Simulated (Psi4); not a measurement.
# wB97X/def2-SVP run of GeSiH5Cl (SMILES [SiH3][GeH2][Cl])

Aim: the energy change on altering one bond length of GeSiH5Cl at wB97X/def2-SVP, from 2 runs. 

The calculation is run with Psi4 1.11.

4 further runs of the same task are left out: 3 that didn't finish, 1 set aside as unsound or not needed. Runs told in other sessions of the task aren't counted.

## Step 1: The system as given

GeSiH5Cl has 8 atoms, charge 0, and is taken as a singlet. SMILES: `[SiH3][GeH2][Cl]`. The shape is that of a PBE0-D4/def2-TZVP optimisation.

Bond lengths: Si1–Ge2 2.380 Å, Ge2–Cl3 2.169 Å, Si1–H4 1.487 Å, Si1–H5 1.484 Å, Si1–H6 1.484 Å, Ge2–H7 1.537 Å, Ge2–H8 1.537 Å. Some angles: Si1–Ge2–Cl3 106.5°, Si1–Ge2–H7 114.0°, Si1–Ge2–H8 114.0°, Cl3–Ge2–H7 106.1°, Cl3–Ge2–H8 106.1°, Ge2–Si1–H4 109.5°, Ge2–Si1–H5 108.9°, Ge2–Si1–H6 108.9°, H7–Ge2–H8 109.6°, H4–Si1–H5 109.7°.

## Step 2: Energy and forces at wB97X/def2-SVP

Contents of clgeh5si.in:

```
memory 2200 MB

molecule {
  0 1
  Si    -0.863600     0.827300    -0.302500
  Ge     0.738300    -0.882000     0.118400
  Cl     1.963100    -0.183700     1.766200
  H     -1.744900     0.416200    -1.427300
  H     -0.149800     2.078700    -0.658900
  H     -1.678500     1.035600     0.920200
  H      1.703100    -1.135200    -1.051200
  H      0.124600    -2.213900     0.579200
  symmetry c1
}

set {
  basis def2-SVP
  reference rks
  puream true
  e_convergence 1e-09
  d_convergence 1e-08
  scf_type pk
  dft_radial_points 99
  dft_spherical_points 590
}

result, w = gradient('wb97x', return_wfn=True)
oeprop(w, 'WIBERG_LOWDIN_INDICES', 'MULLIKEN_CHARGES', 'DIPOLE', title='WB97X')
print_variables()
```

Launch:

```console
$ psi4 clgeh5si.in clgeh5si.out -n 1
```

clgeh5si.out:

```text
[...]
  Running in c1 symmetry.
[...]
  Nuclear repulsion =  338.365643184902012
[...]
  Multiplicity = 1
[...]
  Nalpha       = 34
  Nbeta        = 34
[...]
    Number of basis functions: 93
[...]
   @RKS iter   1: -2827.97142490331271   -2.42515e+00   2.51724e-02 ADIIS/DIIS
[...]
   @RKS iter  11: -2829.27374772315943   -1.45519e-11   8.34935e-09 DIIS
[...]
    Orbital Energies [Eh]
    ---------------------
    Doubly Occupied:
       1A   -398.541124     2A   -101.451677     3A    -66.125111
       4A    -49.817991     5A    -44.354346     6A    -44.352859
       7A    -44.352855     8A     -9.524590     9A     -7.291110
      10A     -7.283503    11A     -7.283487    12A     -6.346701
      13A     -5.398094    14A     -4.526787    15A     -4.521416
      16A     -4.521365    17A     -3.757472    18A     -3.756829
      19A     -3.756692    20A     -1.357077    21A     -1.353778
      22A     -1.353386    23A     -1.350117    24A     -1.349199
      25A     -0.928945    26A     -0.709343    27A     -0.639520
      28A     -0.488483    29A     -0.482440    30A     -0.458331
      31A     -0.457846    32A     -0.441499    33A     -0.401255
      34A     -0.379344
[...]
  @RKS Final Energy: -2829.27374772315943
   => Energetics <=
    Nuclear Repulsion Energy =            338.3656431849020123
    One-Electron Energy =               -4608.3949786119428609
    Two-Electron Energy =                1541.6107466730907163
    DFT Exchange-Correlation Energy =    -100.8551589692091142
    Empirical Dispersion Energy =           0.0000000000000000
    VV10 Nonlocal Energy =                  0.0000000000000000
    Total Energy =                      -2829.2737477231589764
[...]
  -Total Gradient:
     Atom            X                  Y                   Z
    ------   -----------------  -----------------  -----------------
       1       -0.001731892565     0.001980334925    -0.000353180393
       2        0.000098382538     0.001700660690     0.001221480825
       3       -0.000976049053    -0.001196403926    -0.001737040080
       4        0.001261161307     0.000445471454     0.001513323627
       5       -0.000941611098    -0.001769365980     0.000466726680
       6        0.001139304802    -0.000347251817    -0.001687984741
       7        0.000950506714    -0.000181387356    -0.000146161103
       8        0.000183072733    -0.000715619956     0.000650867797
[...]
 Multipole Moments:
 ------------------------------------------------------------------------------------
     Multipole            Electronic (a.u.)      Nuclear  (a.u.)        Total (a.u.)
 ------------------------------------------------------------------------------------
 L = 1.  Multiply by 2.5417464519 to convert [e a0] to [Debye]
 Dipole X            :          5.9864603           -6.5467643           -0.5603040
 Dipole Y            :         -6.8540267            6.7251019           -0.1289247
 Dipole Z            :          1.2661178           -1.8936689           -0.6275511
 Magnitude           :                                                    0.8511067
[...]
  Mulliken Charges: (a.u.)
   Center  Symbol    Alpha    Beta     Spin     Total
       1    SI     6.88812  6.88812  0.00000  0.22377
       2    GE    15.81639 15.81639  0.00000  0.36722
       3    CL     8.64394  8.64394  0.00000 -0.28788
       4     H     0.53410  0.53410  0.00000 -0.06820
       5     H     0.52739  0.52739  0.00000 -0.05478
       6     H     0.52738  0.52738  0.00000 -0.05477
       7     H     0.53135  0.53135  0.00000 -0.06269
       8     H     0.53134  0.53134  0.00000 -0.06267
   Total alpha = 34.00000, Total beta = 34.00000, Total charge = -0.00000
[...]
```

Run time: 35 s. Hardware: 1 thread of Intel Xeon Platinum 8259CL at 2.50GHz (Skylake/Cascade Lake), shared host; peak memory 1.3 GiB.

## Step 3: The distorted shape, same level

Contents of clgeh5si.in:

```
memory 2200 mb

molecule mol {
  Si    -1.346022     0.953906     0.282326
  Ge     0.255878    -0.755394     0.703226
  Cl     1.480678    -0.057094     2.351026
  H     -2.227322     0.542806    -0.842474
  H     -0.632222     2.205306    -0.074074
  H     -2.160922     1.162206     1.505026
  H      1.703100    -1.135200    -1.051200
  H     -0.357822    -2.087294     1.164026
  units angstrom
  symmetry c1
}

set puream true
set e_convergence 1e-09
set d_convergence 1e-08
set scf_type pk
set dft_radial_points 99
set dft_spherical_points 590

e, wfn = gradient('wb97x/def2-SVP', return_wfn=True)
print_variables()
```

Launch:

```console
$ psi4 clgeh5si.in clgeh5si.out -n 1
```

clgeh5si.out (excerpt; [...] marks lines left out):

```text
[...]
  Running in c1 symmetry.
[...]
  Nuclear repulsion =  333.756396939185777
[...]
  Multiplicity = 1
[...]
  Nalpha       = 34
  Nbeta        = 34
[...]
    Number of basis functions: 93
[...]
   @RKS iter   1: -2827.73832867590863   -2.47780e+00   2.54028e-02 ADIIS/DIIS
[...]
   @RKS iter  12: -2829.19794586615581   -1.00044e-11   5.64961e-09 DIIS
[...]
  @RKS Final Energy: -2829.19794586615581
   => Energetics <=
    Nuclear Repulsion Energy =            333.7563969391857768
    One-Electron Energy =               -4598.2710411166945050
    Two-Electron Energy =                1536.0853135834481691
    DFT Exchange-Correlation Energy =    -100.7686152720955022
    Empirical Dispersion Energy =           0.0000000000000000
    VV10 Nonlocal Energy =                  0.0000000000000000
    Total Energy =                      -2829.1979458661558056
[...]
 Multipole Moments:
 ------------------------------------------------------------------------------------
     Multipole            Electronic (a.u.)      Nuclear  (a.u.)        Total (a.u.)
 ------------------------------------------------------------------------------------
 L = 1.  Multiply by 2.5417464519 to convert [e a0] to [Debye]
 Dipole X            :          5.1561409           -6.0753888           -0.9192479
 Dipole Y            :         -6.5474424            6.6013950            0.0539525
 Dipole Z            :          2.2626935           -2.4651036           -0.2024101
 Magnitude           :                                                    0.9428135
[...]
  -Total Gradient:
     Atom            X                  Y                   Z
    ------   -----------------  -----------------  -----------------
       1       -0.001698022361    -0.001646140943     0.004784414712
       2       -0.036717451458     0.008482088759     0.039473396036
       3        0.000472906545     0.000669879063     0.002074670018
       4        0.000670962424     0.001114487625     0.000857439594
       5       -0.001076028964    -0.001098100984    -0.000058274710
       6        0.000334699399     0.000900748613    -0.002560802736
       7        0.040790165638    -0.010021779977    -0.047406792356
       8       -0.002821766349     0.001523961472     0.002800000732
[...]
```

Wall time 37 s (1 thread of Intel Xeon Platinum 8259CL at 2.50GHz (Skylake/Cascade Lake), shared host); peak memory 1.3 GiB.

## Step 4: Outcome

Level: wB97X/def2-SVP.

| quantity | value |
| --- | --- |
| first shape: total energy | -2829.27375 Eh |
| first shape: dipole moment | 2.16 D |
| first shape: HOMO energy | -10.32 eV |
| first shape: LUMO energy | 1.62 eV |
| first shape: HOMO–LUMO gap | 11.95 eV |
| first shape: largest force on an atom | 0.136 eV/Å |
| distorted shape: total energy | -2829.19795 Eh |
| distorted shape: dipole moment | 2.40 D |
| distorted shape: HOMO energy | -9.80 eV |
| distorted shape: LUMO energy | -0.15 eV |
| distorted shape: HOMO–LUMO gap | 9.65 eV |
| distorted shape: largest force on an atom | 3.257 eV/Å |
| energy change with the Ge2–H7 bond stretched from 1.537 to 2.306 Å | 2.063 eV |

In words: With the Ge2–H7 bond stretched from 1.537 to 2.306 Å the energy rises by 2.06 eV (48 kcal/mol). The first shape isn't relaxed at this level, so the change isn't measured from a minimum.
